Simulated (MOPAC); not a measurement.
# One shape, several levels: C2H6LiN (SMILES [Li][N](C)C)

We compute a comparison of 3 runs (MNDO, PM6, PM7) of C2H6LiN. 

The results are computed with MOPAC 23.2.5.

10 further runs of the same task are left out: 2 that didn't finish, 8 set aside as unsound or not needed.

### Step 1. The structure to begin with

The species is C2H6LiN (10 atoms), meant as a singlet with charge 0. As SMILES, `[Li][N](C)C`. The shape is that of a PBE0-D4/def2-TZVP optimisation.

Bond lengths: Li1–N2 1.737 Å, N2–C3 1.433 Å, N2–C4 1.433 Å, C3–H5 1.098 Å, C3–H6 1.109 Å, C3–H7 1.109 Å, C4–H8 1.098 Å, C4–H9 1.109 Å, C4–H10 1.109 Å. Some angles: Li1–N2–C3 125.4°, Li1–N2–C4 125.4°, C3–N2–C4 109.2°, N2–C3–H5 111.6°, N2–C3–H6 113.1°, N2–C3–H7 113.1°, N2–C4–H8 111.6°, N2–C4–H9 113.1°, N2–C4–H10 113.1°, H5–C3–H6 106.5°.

### Step 2. Energy and forces at MNDO (run 1)

The input, c2h6lin.mop:

```
MNDO 1SCF BONDS DISP GRADIENTS AUX(PRECISION=6) THREADS=1
C2H6LiN

Li -1.785100 1 -0.986400 1 -1.208700 1
N -0.474200 1 -0.268400 1 -0.324500 1
C 0.116700 1 1.006300 1 -0.604200 1
C 0.189400 1 -0.858100 1 0.800000 1
H -0.364300 1 1.495300 1 -1.462000 1
H 0.043400 1 1.715300 1 0.245400 1
H 1.197800 1 0.941500 1 -0.843100 1
H -0.234300 1 -1.840000 1 1.050100 1
H 0.119600 1 -0.240700 1 1.718700 1
H 1.274100 1 -1.015900 1 0.631200 1
```

The run is started by

```console
mopac c2h6lin.mop
```

c2h6lin.out:

```text
MOPAC v23.2.5
MNDO CALCULATION RESULTS
[...]
           Empirical Formula: C2 H6 N Li  =    10 atoms
      MOLECULAR POINT GROUP   :   C2v
[...]
     SCF FIELD WAS ACHIEVED
[...]
                              SUM =          4.39400 KCAL/MOL = FINAL HEAT OF FORMATION
          TOTAL ENERGY            =       -554.61527 EV
          ELECTRONIC ENERGY       =      -1689.88896 EV
          CORE-CORE REPULSION     =       1135.27369 EV
          COSMO AREA              =        114.97 SQUARE ANGSTROMS
          COSMO VOLUME            =        101.67 CUBIC ANGSTROMS
          GRADIENT NORM           =         59.46801          =       18.80544 PER ATOM
          IONIZATION POTENTIAL    =          7.689442 EV
          HOMO LUMO ENERGIES (EV) =         -7.689 -0.856
          NO. OF FILLED LEVELS    =         10
          MOLECULAR WEIGHT        =         51.0161         POINT GROUP:  C2v
[...]
 DIPOLE           X         Y         Z       TOTAL
 POINT-CHG.    -2.694    -1.476    -1.817     3.569
 HYBRID        -0.817    -0.448    -0.552     1.083
 SUM           -3.511    -1.924    -2.368     4.652
[...]
 * JOB ENDED NORMALLY *
[...]
```

Wall time 0.04 s (1 thread of Intel Xeon Platinum 8259CL at 2.50GHz (Skylake/Cascade Lake), shared host).

### Step 3. Energy and forces at PM6 (run 2)

The input, calc.mop:

```
PM6 1SCF BONDS GRADIENTS DISP AUX(PRECISION=6) THREADS=1
C2H6LiN, PM6

Li    -1.785100 1    -0.986400 1    -1.208700 1
N     -0.474200 1    -0.268400 1    -0.324500 1
C      0.116700 1     1.006300 1    -0.604200 1
C      0.189400 1    -0.858100 1     0.800000 1
H     -0.364300 1     1.495300 1    -1.462000 1
H      0.043400 1     1.715300 1     0.245400 1
H      1.197800 1     0.941500 1    -0.843100 1
H     -0.234300 1    -1.840000 1     1.050100 1
H      0.119600 1    -0.240700 1     1.718700 1
H      1.274100 1    -1.015900 1     0.631200 1
```

The run is started by

```console
mopac calc.mop
```

calc.out:

```text
MOPAC v23.2.5
PM6 CALCULATION RESULTS
[...]
           Empirical Formula: C2 H6 N Li  =    10 atoms
      MOLECULAR POINT GROUP   :   C2v
[...]
     SCF FIELD WAS ACHIEVED
[...]
                              SUM =          6.73892 KCAL/MOL = FINAL HEAT OF FORMATION
          TOTAL ENERGY            =       -512.19692 EV
          ELECTRONIC ENERGY       =      -1665.27154 EV
          CORE-CORE REPULSION     =       1153.07462 EV
          COSMO AREA              =        114.97 SQUARE ANGSTROMS
          COSMO VOLUME            =        101.67 CUBIC ANGSTROMS
          GRADIENT NORM           =         61.53058          =       19.45768 PER ATOM
          IONIZATION POTENTIAL    =          6.249692 EV
          HOMO LUMO ENERGIES (EV) =         -6.250  4.043
          NO. OF FILLED LEVELS    =         10
          MOLECULAR WEIGHT        =         51.0161         POINT GROUP:  C2v
[...]
 DIPOLE           X         Y         Z       TOTAL
 POINT-CHG.    -4.196    -2.298    -2.830     5.558
 HYBRID         0.418     0.228     0.281     0.552
 SUM           -3.778    -2.071    -2.549     5.006
[...]
 * JOB ENDED NORMALLY *
[...]
```

Wall time 0.04 s (1 thread of Intel Xeon Platinum 8259CL at 2.50GHz (Skylake/Cascade Lake), shared host).

### Step 4. Energy and gradient at PM7 (run 3)

The input, job.mop:

```
PM7 1SCF DISP GRADIENTS BONDS AUX(PRECISION=9) THREADS=1
C2H6LiN, PM7

Li -1.785100 1 -0.986400 1 -1.208700 1
N -0.474200 1 -0.268400 1 -0.324500 1
C 0.116700 1 1.006300 1 -0.604200 1
C 0.189400 1 -0.858100 1 0.800000 1
H -0.364300 1 1.495300 1 -1.462000 1
H 0.043400 1 1.715300 1 0.245400 1
H 1.197800 1 0.941500 1 -0.843100 1
H -0.234300 1 -1.840000 1 1.050100 1
H 0.119600 1 -0.240700 1 1.718700 1
H 1.274100 1 -1.015900 1 0.631200 1
```

The run is started by

```console
mopac job.mop
```

job.out:

```text
MOPAC v23.2.5
PM7 CALCULATION RESULTS
[...]
           Empirical Formula: C2 H6 N Li  =    10 atoms
      MOLECULAR POINT GROUP   :   C2v
[...]
     SCF FIELD WAS ACHIEVED
[...]
                              SUM =          9.64370 KCAL/MOL = FINAL HEAT OF FORMATION
          TOTAL ENERGY            =       -518.80454 EV
          ELECTRONIC ENERGY       =      -1654.97240 EV
          CORE-CORE REPULSION     =       1136.16786 EV
          COSMO AREA              =        114.97 SQUARE ANGSTROMS
          COSMO VOLUME            =        101.67 CUBIC ANGSTROMS
          GRADIENT NORM           =         33.70860          =       10.65960 PER ATOM
          IONIZATION POTENTIAL    =          6.215933 EV
          HOMO LUMO ENERGIES (EV) =         -6.216  3.396
          NO. OF FILLED LEVELS    =         10
          MOLECULAR WEIGHT        =         51.0161         POINT GROUP:  C2v
[...]
 DIPOLE           X         Y         Z       TOTAL
 POINT-CHG.    -4.278    -2.344    -2.886     5.668
 HYBRID         0.437     0.238     0.294     0.578
 SUM           -3.841    -2.106    -2.592     5.090
[...]
 * JOB ENDED NORMALLY *
[...]
```

Wall time 0.04 s (1 thread of Intel Xeon Platinum 8259CL at 2.50GHz (Skylake/Cascade Lake), shared host).

### Step 5. Overview of the runs

```tsv
run	level	heat of formation (kcal/mol)	dipole moment (D)	HOMO energy (eV)	LUMO energy (eV)	wall time
1	MNDO	4.39	4.65	-7.69	-0.86	0.04 s
2	PM6	6.74	5.01	-6.25	4.04	0.04 s
3	PM7	9.64	5.09	-6.22	3.40	0.04 s
```

### Step 6. Results

| quantity | value |
| --- | --- |
| run 3: total energy | -19.06572 Eh |
| run 3: dipole moment | 5.09 D |
| run 3: HOMO energy | -6.22 eV |
| run 3: LUMO energy | 3.40 eV |
| run 3: HOMO–LUMO gap | 9.61 eV |
| run 3: dispersion energy | -0.61 kJ/mol |
| run 3: heat of formation at this unrelaxed shape | 9.6 kcal/mol |
| run 3: largest force on an atom | 0.974 eV/Å |

In words: The dipole moment (its size) runs from 4.65 D (MNDO) to 5.09 D (PM7). The HOMO–LUMO gap runs from 6.83 eV (MNDO) to 10.29 eV (PM6). Force-field and semi-empirical energies have zeros of their own, so their totals don't compare. All runs together took 0.12 s, the longest 0.04 s.
